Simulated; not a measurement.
# RaS (rocksalt): a single-point run

The task is a single-point run on RaS (rocksalt). The structure is shown as the input types it.

Program: an electronic-structure code. Level of theory: DFT PBE, scalar-relativistic, plane waves, PAW. These are calculated values, not measurements.

2 further runs of the same task are left out: 1 that didn't finish, 1 set aside as unsound or not needed.

## Step 1: The structure to begin with

Symmetry: Fm-3m, No. 225, cubic system. The conventional cell has a = 6.625 Å, b = 6.625 Å, c = 6.625 Å, α = 90.00°, β = 90.00°, γ = 90.00°. Around Ra (site symmetry m-3m) lie 6 S at 3.31 Å. S (site symmetry m-3m) is surrounded by 6 Ra at 3.31 Å.

The input asks for a charge of -4 e on the cell.

Coordinates:

```cif
data_structure
_symmetry_space_group_name_H-M 'P 1'
_symmetry_Int_Tables_number 1
_cell_length_a 4.6849
_cell_length_b 4.6849
_cell_length_c 4.6849
_cell_angle_alpha 60.000
_cell_angle_beta 60.000
_cell_angle_gamma 60.000
_cell_volume 72.71
loop_
_atom_site_label
_atom_site_type_symbol
_atom_site_fract_x
_atom_site_fract_y
_atom_site_fract_z
_atom_site_occupancy
Ra1 Ra 0.50000 0.50000 0.50000 1
S1 S 0.00000 0.00000 0.00000 1
```

## Step 2: The calculation

input.yaml

```yaml
crystal:
  lattice:
    - [0.0, 3.3126955136, 3.3126955136]
    - [3.3126955136, 0.0, 3.3126955136]
    - [3.3126955136, 3.3126955136, 0.0]
  atoms:
    - { symbol: Ra, position: [0.5, 0.5, 0.5] }
    - { symbol: S, position: [0.0, 0.0, 0.0] }
basis:
  ecutwfc: 600
  ecutrho_ratio: 5
kpoints:
  mp_grid: { grid: [6, 6, 6] }
hamiltonian:
  xc: pbe
scf:
  occupations: { method: gaussian, width: 0.05 }
  max_iter: 100
output:
  forces: true
  stress: true
total_charge: -4
```

The run is started by

```console
$ dft run input.yaml --threads 2 --pin off --max-ram 3072MiB --backend cpu --events-out ev --progress --plain --runs-dir out
```

**Question.** How will this run end, and is anything wrong with its input?

The program finished normally. It gives a pressure of -21 GPa, which is large.

The suspect setting: total_charge is -4. With this charge the calculation describes a differently charged system.

The test: delete total_charge (the default then holds).

Cost: of two timed runs behind this (inputs of 2 atoms), the shorter needed 1.3 s of wall time and the longer 1.6 s, on 2 threads of Arm Neoverse V2. Among them: PBE single point, 1.3 s. The hosts were shared with other jobs. The program was a development build.
